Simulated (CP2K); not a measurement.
**C3H7FGe (SMILES FC1C[CH]1[GeH3]), step by step**

Wanted: a geometry optimisation (GFN1-xTB), then a structure relaxation, then a band of images between two shapes (GFN1-xTB) of C3H7FGe. 

The results are computed with CP2K 2026.2.

2 further runs of the same task are left out: 1 that didn't finish, 1 set aside as unsound or not needed.

## Step 1: The structure to begin with

The species is C3H7FGe (12 atoms), meant as a singlet with charge 0. As SMILES, `FC1C[CH]1[GeH3]`. The shape comes from a force field and isn't a relaxed structure. The run starts from this shape.

Bond lengths: F1–C2 1.339 Å, C2–C3 1.501 Å, C2–C4 1.520 Å, C3–C4 1.479 Å, C4–Ge5 1.908 Å, C2–H6 1.128 Å, C3–H7 1.088 Å, C3–H8 1.183 Å, C4–H9 1.156 Å, Ge5–H10 1.524 Å, Ge5–H11 1.563 Å, Ge5–H12 1.529 Å. Some angles: F1–C2–C3 110.5°, F1–C2–C4 116.5°, C3–C2–C4 58.6°, C2–C3–C4 61.3°, C2–C4–C3 60.0°, C2–C4–Ge5 117.5°, C3–C4–Ge5 119.7°, F1–C2–H6 121.5°, C3–C2–H6 117.4°, C4–C2–H6 116.2°.

## Step 2: A structure relaxation at GFN1-xTB (run 1)

molecule.pdb

```
HETATM    1 F    MOL A   1      -1.926   0.622   1.526  1.00  0.00           F
HETATM    2 C    MOL A   1      -0.703   0.612   0.981  1.00  0.00           C
HETATM    3 C    MOL A   1      -0.067  -0.738   1.141  1.00  0.00           C
HETATM    4 C    MOL A   1      -0.499  -0.312  -0.208  1.00  0.00           C
HETATM    5 Ge   MOL A   1       0.808   0.194  -1.502  1.00  0.00          GE
HETATM    6 H    MOL A   1      -0.028   1.514   1.032  1.00  0.00           H
HETATM    7 H    MOL A   1      -0.630  -1.490   1.689  1.00  0.00           H
HETATM    8 H    MOL A   1       1.107  -0.670   1.272  1.00  0.00           H
HETATM    9 H    MOL A   1      -1.505  -0.812  -0.482  1.00  0.00           H
HETATM   10 H    MOL A   1       1.332  -1.060  -2.192  1.00  0.00           H
HETATM   11 H    MOL A   1       1.970   0.892  -0.723  1.00  0.00           H
HETATM   12 H    MOL A   1       0.219   1.192  -2.500  1.00  0.00           H
END
```

mol.inp

```
&GLOBAL
 PROJECT_NAME mol
 RUN_TYPE GEO_OPT
 PRINT_LEVEL LOW
&END GLOBAL
&FORCE_EVAL
 METHOD QS
 &DFT
  CHARGE 0
  MULTIPLICITY 1
  &QS
   METHOD XTB
   EPS_DEFAULT 1.0E-10
   &XTB
    GFN_TYPE 1
    CHECK_ATOMIC_CHARGES F
   &END XTB
  &END QS
  &POISSON
   PERIODIC NONE
   POISSON_SOLVER ANALYTIC
  &END POISSON
  &SCF
   SCF_GUESS ATOMIC
   EPS_SCF 1.0E-07
   MAX_SCF 150
   ADDED_MOS 2
   &DIAGONALIZATION
    ALGORITHM STANDARD
   &END DIAGONALIZATION
   &MIXING
    METHOD BROYDEN_MIXING
    ALPHA 0.4
    NBUFFER 8
   &END MIXING
  &END SCF
  &PRINT
   &MOMENTS
    PERIODIC F
    REFERENCE COM
    MAX_MOMENT 1
   &END MOMENTS
   &MULLIKEN OFF
   &END MULLIKEN
   &HIRSHFELD OFF
   &END HIRSHFELD
  &END PRINT
 &END DFT
 &SUBSYS
  &CELL
   ABC [angstrom] 11.9 11 12.2
   PERIODIC NONE
  &END CELL
  &TOPOLOGY
   COORD_FILE_NAME molecule.pdb
   COORD_FILE_FORMAT PDB
   CONN_FILE_FORMAT OFF
   &CENTER_COORDINATES
   &END CENTER_COORDINATES
  &END TOPOLOGY
 &END SUBSYS
&END FORCE_EVAL
&MOTION
 &GEO_OPT
  OPTIMIZER BFGS
  MAX_ITER 100
  MAX_FORCE 4.5E-04
  RMS_FORCE 3.0E-04
 &END GEO_OPT
 &PRINT
  &TRAJECTORY
   &EACH
    GEO_OPT 1
   &END EACH
  &END TRAJECTORY
  &FORCES ON
   &EACH
    GEO_OPT 1
   &END EACH
  &END FORCES
  &RESTART OFF
  &END RESTART
  &RESTART_HISTORY OFF
  &END RESTART_HISTORY
 &END PRINT
&END MOTION
```

Run with:

```
$ OMP_NUM_THREADS=1 cp2k.psmp -i mol.inp -o mol.out
```

Log:

```text
CP2K| version string:                                       CP2K version 2026.2
[...]
 GLOBAL| Method name                                                        CP2K
[...]
 GLOBAL| Run type                                                        GEO_OPT
[...]
                             - Atoms:                                         12
[...]
                             - Spherical basis functions:                     39
[...]
 Number of electrons:                                                         30
[...]
     1 NoMix/Diag. 0.40E+00    0.0     1.70755571       -16.6728768941 -1.67E+01
[...]
  *** SCF run converged in   113 steps ***
[...]
 ENERGY| Total FORCE_EVAL ( QS ) energy [hartree]            -16.866007073090099
[...]
 OPT| Step number                                                              0
[...]
 OPT| Total energy [hartree]                                      -16.8660070731
[...]
 OPT| Step number                                                             12
[...]
 OPT| Total energy [hartree]                                      -16.8847402968
[...]
 OPT| Step number                                                             13
[...]
 OPT| Total energy [hartree]                                      -16.8847410945
[...]
 ***                    GEOMETRY OPTIMIZATION COMPLETED                      ***
[...]
    32 Broy./Diag. 0.40E+00    0.0     0.00000003       -16.8847411566 -3.82E-08
  *** SCF run converged in    32 steps ***
[...]
 TB_DIPOLE| Moment [Debye]          1.39397942      -0.49548456      -0.04849194
 TB_DIPOLE| Derivative [a.u.]       0.00000000       0.00000000       0.00000000
 ENERGY| Total FORCE_EVAL ( QS ) energy [hartree]            -16.884741156631790
[...]
```

Run time: 1.9 s. Hardware: 1 thread of Intel Xeon 6975P-C (Granite Rapids), shared host; peak memory 0.19 GiB.

Step by step:

```tsv
step	energy from the first frame kept (eV)	largest force (eV/Å)
1	0.0000	0.9919
2	-0.0637	0.2834
3	-0.0741	0.1222
4	-0.0788	0.0989
5	-0.0839	0.1206
6	-0.0865	0.0744
7	-0.0887	0.0587
8	-0.0907	0.0594
9	-0.0930	0.0815
10	-0.0944	0.0707
11	-0.0949	0.0275
12	-0.0950	0.0112
13	-0.0950	0.0058
14	-0.0950	0.0058
```

After the run. Bond lengths: F1–C2 1.354 Å, C2–C3 1.478 Å, C2–C4 1.496 Å, C3–C4 1.521 Å, C4–Ge5 1.947 Å, C2–H6 1.089 Å, C3–H7 1.083 Å, C3–H8 1.086 Å, C4–H9 1.092 Å, Ge5–H10 1.494 Å, Ge5–H11 1.495 Å, Ge5–H12 1.493 Å. Some angles: F1–C2–C3 116.6°, F1–C2–C4 116.5°, C3–C2–C4 61.5°, C2–C3–C4 59.8°, C2–C4–C3 58.7°, C2–C4–Ge5 120.7°, C3–C4–Ge5 121.6°, F1–C2–H6 110.3°, C3–C2–H6 121.5°, C4–C2–H6 122.9°.

## Step 3: A geometry optimisation at GFN1-xTB (run 2)

molecule.pdb

```
HETATM    1 F    MOL A   1      -2.899  -0.596   0.067  1.00  0.00           F
HETATM    2 C    MOL A   1      -1.922   0.180  -0.420  1.00  0.00           C
HETATM    3 C    MOL A   1      -1.069   0.712   0.695  1.00  0.00           C
HETATM    4 C    MOL A   1      -0.499  -0.312  -0.208  1.00  0.00           C
HETATM    5 Ge   MOL A   1       0.808   0.194  -1.502  1.00  0.00          GE
HETATM    6 H    MOL A   1      -2.090   0.849  -1.312  1.00  0.00           H
HETATM    7 H    MOL A   1      -1.360   0.452   1.710  1.00  0.00           H
HETATM    8 H    MOL A   1      -0.647   1.793   0.462  1.00  0.00           H
HETATM    9 H    MOL A   1      -0.524  -1.349   0.300  1.00  0.00           H
HETATM   10 H    MOL A   1       1.332  -1.060  -2.192  1.00  0.00           H
HETATM   11 H    MOL A   1       1.970   0.892  -0.723  1.00  0.00           H
HETATM   12 H    MOL A   1       0.219   1.192  -2.500  1.00  0.00           H
END
```

mol.inp

```
&FORCE_EVAL
 METHOD QS
 &DFT
  &QS
   METHOD XTB
   EPS_DEFAULT 1.0E-10
   &XTB
    GFN_TYPE 1
    CHECK_ATOMIC_CHARGES F
   &END
  &END
  &POISSON
   PERIODIC NONE
   POISSON_SOLVER ANALYTIC
  &END
  &SCF
   SCF_GUESS ATOMIC
   EPS_SCF 1.0E-07
   MAX_SCF 150
   ADDED_MOS 2
   &DIAGONALIZATION
    ALGORITHM STANDARD
   &END
   &MIXING
    METHOD BROYDEN_MIXING
    ALPHA 0.4
    NBUFFER 8
   &END
  &END
  &PRINT
   &MOMENTS
    PERIODIC F
    REFERENCE COM
    MAX_MOMENT 1
   &END
   &MULLIKEN OFF
   &END
   &HIRSHFELD OFF
   &END
  &END
 &END
 &SUBSYS
  &CELL
   ABC 12.9 11.1 12.2
   PERIODIC NONE
  &END
  &TOPOLOGY
   COORD_FILE_NAME molecule.pdb
   COORD_FILE_FORMAT PDB
   CONN_FILE_FORMAT OFF
   &CENTER_COORDINATES
   &END
  &END
 &END
&END

&MOTION
 &GEO_OPT
  OPTIMIZER BFGS
  MAX_ITER 100
  MAX_FORCE 4.5E-04
  RMS_FORCE 3.0E-04
 &END
 &PRINT
  &TRAJECTORY
   &EACH
    GEO_OPT 1
   &END
  &END
  &FORCES ON
   &EACH
    GEO_OPT 1
   &END
  &END
  &RESTART OFF
  &END
  &RESTART_HISTORY OFF
  &END
 &END
&END

&GLOBAL
 PROJECT mol
 RUN_TYPE GEO_OPT
 PRINT_LEVEL LOW
&END
```

Run with:

```
$ OMP_NUM_THREADS=1 cp2k.psmp -i mol.inp > mol.out 2>&1
```

Log:

```text
CP2K| version string:                                       CP2K version 2026.2
[...]
 GLOBAL| Method name                                                        CP2K
[...]
 GLOBAL| Run type                                                        GEO_OPT
[...]
                             - Atoms:                                         12
[...]
                             - Spherical basis functions:                     39
[...]
 Number of electrons:                                                         30
[...]
     1 NoMix/Diag. 0.40E+00    0.0     1.68264385       -16.6724409691 -1.67E+01
[...]
  *** SCF run converged in    71 steps ***
[...]
 ENERGY| Total FORCE_EVAL ( QS ) energy [hartree]            -16.865805067931760
[...]
 OPT| Step number                                                              0
[...]
 OPT| Total energy [hartree]                                      -16.8658050679
[...]
 OPT| Step number                                                             13
[...]
 OPT| Total energy [hartree]                                      -16.8846038646
[...]
 OPT| Step number                                                             14
[...]
 OPT| Total energy [hartree]                                      -16.8846052026
[...]
 ***                    GEOMETRY OPTIMIZATION COMPLETED                      ***
[...]
    28 Broy./Diag. 0.40E+00    0.0     0.00000006       -16.8846055587  5.51E-08
  *** SCF run converged in    28 steps ***
[...]
 TB_DIPOLE| Moment [Debye]          0.90895883       1.13427035       0.11983089
 TB_DIPOLE| Derivative [a.u.]       0.00000000       0.00000000       0.00000000
 ENERGY| Total FORCE_EVAL ( QS ) energy [hartree]            -16.884605558681024
[...]
```

Wall time 2 s (1 thread of Intel Xeon 6975P-C (Granite Rapids), shared host); peak memory 0.19 GiB.

Step by step:

```tsv
step	energy from the first frame kept (eV)	largest force (eV/Å)
1	0.0000	0.9832
2	-0.0640	0.2985
3	-0.0747	0.1171
4	-0.0791	0.0903
5	-0.0832	0.0949
6	-0.0849	0.0515
7	-0.0861	0.0539
8	-0.0874	0.0604
9	-0.0890	0.0815
10	-0.0903	0.0812
11	-0.0908	0.0361
12	-0.0910	0.0102
13	-0.0910	0.0114
14	-0.0910	0.0147
15	-0.0911	0.0147
```

After the run. Bond lengths: F1–C2 1.353 Å, C2–C3 1.477 Å, C2–C4 1.497 Å, C3–C4 1.521 Å, C4–Ge5 1.948 Å, C2–H6 1.089 Å, C3–H7 1.083 Å, C3–H8 1.087 Å, C4–H9 1.092 Å, Ge5–H10 1.492 Å, Ge5–H11 1.495 Å, Ge5–H12 1.495 Å. Some angles: F1–C2–C3 116.6°, F1–C2–C4 116.6°, C3–C2–C4 61.5°, C2–C3–C4 59.9°, C2–C4–C3 58.6°, C2–C4–Ge5 120.9°, C3–C4–Ge5 120.9°, F1–C2–H6 110.4°, C3–C2–H6 121.6°, C4–C2–H6 122.6°.

## Step 4: A band of images between two shapes at GFN1-xTB (band type IT-NEB, end cart set, images 7, spring 0.02 Eh/bohr^2) (run 3)

start.xyz

```xyz
12

F      4.555713     6.262325     8.085268
C      5.826791     6.138511     7.635133
C      6.467065     4.818576     7.814346
C      6.026308     5.272641     6.431771
Ge     7.318560     5.761397     5.059812
H      6.376924     7.064380     7.795975
H      5.881540     4.045140     8.294950
H      7.525663     4.796192     8.057619
H      5.108454     4.790572     6.089076
H      7.839480     4.559647     4.341781
H      8.485978     6.456059     5.684110
H      6.717092     6.684131     4.052035
```

image2.xyz

```xyz
12

F      4.503788     6.198154     8.043050
C      5.777845     6.132410     7.604660
C      6.485175     4.865947     7.839329
C      6.047417     5.243029     6.439934
Ge     7.297901     5.737419     5.098484
H      6.277347     7.090401     7.730728
H      5.936881     4.085098     8.347402
H      7.539880     4.914443     8.089961
H      5.161525     4.698126     6.110446
H      7.663231     4.668123     4.193727
H      8.571363     6.203986     5.616018
H      6.867211     6.812430     4.228141
```

image3.xyz

```xyz
12

F      4.456397     6.136653     8.002416
C      5.732908     6.125604     7.575453
C      6.502667     4.912333     7.862647
C      6.066438     5.214564     6.448851
Ge     7.283401     5.714609     5.132242
H      6.181245     7.111682     7.667964
H      5.990426     4.125054     8.395953
H      7.549937     5.028264     8.119315
H      5.215011     4.611534     6.132506
H      7.475772     4.787246     4.044140
H      8.652101     5.940306     5.544905
H      7.023261     6.941720     4.415487
```

image4.xyz

```xyz
12

F      4.413875     6.078297     7.963621
C      5.692335     6.118022     7.547572
C      6.519115     4.957581     7.883682
C      6.084664     5.187999     6.457202
Ge     7.285544     5.696973     5.146836
H      6.089675     7.128024     7.608210
H      6.041564     4.164815     8.440141
H      7.556325     5.136412     8.144477
H      5.268628     4.531897     6.154654
H      7.286281     4.936576     3.919731
H      8.700090     5.672796     5.458536
H      7.191469     7.040176     4.617218
```

image5.xyz

```xyz
12

F      4.373543     6.019490     7.924192
C      5.653702     6.109331     7.519195
C      6.535313     5.004468     7.903430
C      6.103991     5.162023     6.464772
Ge     7.303642     5.685412     5.140829
H      5.997461     7.140424     7.547450
H      6.093323     4.206911     8.482644
H      7.559701     5.244712     8.166728
H      5.325630     4.454795     6.177812
H      7.104128     5.116438     3.830972
H      8.708060     5.409753     5.354729
H      7.371071     7.095814     4.829126
```

image6.xyz

```xyz
12

F      4.332835     5.956626     7.881637
C      5.614704     6.099455     7.488690
C      6.552077     5.055794     7.923160
C      6.124867     5.134661     6.472772
Ge     7.336513     5.681321     5.114985
H      5.899542     7.149467     7.481711
H      6.148808     4.254010     8.526069
H      7.559948     5.359020     8.188190
H      5.389064     4.375907     6.203304
H      6.933561     5.313196     3.775441
H      8.683869     5.156252     5.240846
H      7.553777     7.113859     5.045073
```

end.xyz

```xyz
12

F      4.291940     5.890277     7.836227
C      5.575580     6.089172     7.456455
C      6.569251     5.111071     7.942989
C      6.145836     5.105389     6.482451
Ge     7.373684     5.681130     5.083574
H      5.797333     7.154860     7.411827
H      6.207540     4.305825     8.570060
H      7.556675     5.478008     8.209571
H      5.457771     4.296146     6.231144
H      6.771706     5.501545     3.729940
H      8.655025     4.912663     5.131871
H      7.727225     7.123482     5.255770
```

mol.inp

```
&GLOBAL
  PROJECT mol
  RUN_TYPE BAND
  PRINT_LEVEL LOW
&END GLOBAL

&FORCE_EVAL
  METHOD QS
  &DFT
    CHARGE 0
    MULTIPLICITY 1
    # Quickstep
    &QS
      METHOD XTB
      EPS_DEFAULT 1.0E-10
      &XTB
        GFN_TYPE 1
        CHECK_ATOMIC_CHARGES F
      &END XTB
    &END QS
    &POISSON
      PERIODIC NONE
      POISSON_SOLVER ANALYTIC
    &END POISSON
    &SCF
      SCF_GUESS ATOMIC
      EPS_SCF 1.0E-07
      MAX_SCF 150
      ADDED_MOS 2
      &DIAGONALIZATION
        ALGORITHM STANDARD
      &END DIAGONALIZATION
      &MIXING
        METHOD BROYDEN_MIXING
        ALPHA 0.4
        NBUFFER 8
      &END MIXING
    &END SCF
    &PRINT
      &MULLIKEN OFF
      &END MULLIKEN
      &HIRSHFELD OFF
      &END HIRSHFELD
    &END PRINT
  &END DFT
  &SUBSYS
    &CELL
      ABC [angstrom] 13 11.2 12.3
      PERIODIC NONE
    &END CELL
    &TOPOLOGY
      COORD_FILE_NAME start.xyz
      COORD_FILE_FORMAT XYZ
    &END TOPOLOGY
  &END SUBSYS
&END FORCE_EVAL

# ionic moves
&MOTION
  &BAND
    BAND_TYPE IT-NEB
    NUMBER_OF_REPLICA 7
    K_SPRING 0.02
    ROTATE_FRAMES T
    ALIGN_FRAMES T
    &CONVERGENCE_CONTROL
      MAX_FORCE 0.001
      RMS_FORCE 0.0007
      MAX_DR 0.005
      RMS_DR 0.003
    &END CONVERGENCE_CONTROL
    &OPTIMIZE_BAND
      OPT_TYPE DIIS
      &DIIS
        MAX_STEPS 60
        N_DIIS 3
        NO_LS T
        STEPSIZE 0.5
        MAX_STEPSIZE 1.0
        MAX_SD_STEPS 5
      &END DIIS
    &END OPTIMIZE_BAND
    &REPLICA
      COORD_FILE_NAME start.xyz
    &END REPLICA
    &REPLICA
      COORD_FILE_NAME image2.xyz
    &END REPLICA
    &REPLICA
      COORD_FILE_NAME image3.xyz
    &END REPLICA
    &REPLICA
      COORD_FILE_NAME image4.xyz
    &END REPLICA
    &REPLICA
      COORD_FILE_NAME image5.xyz
    &END REPLICA
    &REPLICA
      COORD_FILE_NAME image6.xyz
    &END REPLICA
    &REPLICA
      COORD_FILE_NAME end.xyz
    &END REPLICA
    &PROGRAM_RUN_INFO
      INITIAL_CONFIGURATION_INFO T
    &END PROGRAM_RUN_INFO
    &CONVERGENCE_INFO ON
    &END CONVERGENCE_INFO
  &END BAND
  &PRINT
    &RESTART OFF
    &END RESTART
    &RESTART_HISTORY OFF
    &END RESTART_HISTORY
  &END PRINT
&END MOTION
```

Run with:

```
$ OMP_NUM_THREADS=1 cp2k.psmp -i mol.inp -o mol.out
```

Log:

```text
CP2K| version string:                                       CP2K version 2026.2
 CP2K| Input file name                                                   mol.inp

[... 111 lines left out ...]
 NEB|***************************************************************************
 NEB| Geometry for Replica Nr. 6 in Angstrom
 NEB|          F         4.332835000    5.956626000    7.881637000
 NEB|          C         5.614704000    6.099455000    7.488690000
 NEB|          C         6.552077000    5.055794000    7.923160000
[... 8 lines of this table left out ...]
 NEB|          H         7.553777000    7.113859000    5.045073000
 NEB|***************************************************************************

 NEB|***************************************************************************
 NEB| Geometry for Replica Nr. 7 in Angstrom
 NEB|          F         4.291940000    5.890277000    7.836227000
 NEB|          C         5.575580000    6.089172000    7.456455000
 NEB|          C         6.569251000    5.111071000    7.942989000
[... 8 lines of this table left out ...]
 NEB|          H         7.727225000    7.123482000    5.255770000
 NEB|***************************************************************************
```

It took 1.3 s on 1 thread of Intel Xeon 6975P-C (Granite Rapids), shared host; peak memory 0.2 GiB.

No converged result was reached.

## Step 5: Outcome

| quantity | value |
| --- | --- |
| run 1, GFN1-xTB: total energy at the end | -16.88474 Eh |
| run 1, GFN1-xTB: dipole moment (from atomic charges alone) | 1.48 D |
| run 1, GFN1-xTB: dispersion energy | -9.81 kJ/mol |
| run 2, GFN1-xTB: total energy at the end | -16.88461 Eh |
| run 2, GFN1-xTB: dipole moment (from atomic charges alone) | 1.46 D |
| run 3, GFN1-xTB | no result (not converged) |

The dipole (run 1, GFN1-xTB) comes from point charges on the atoms alone, without atomic dipoles, so it is partial. The optimisation (run 1, GFN1-xTB) took 13 steps and changed the energy by -0.510 eV. The dipole (run 2, GFN1-xTB) comes from point charges on the atoms alone, without atomic dipoles, so it is partial. The optimisation (run 2, GFN1-xTB) took 14 steps and changed the energy by -0.512 eV. 1 of the 3 runs did not end normally.
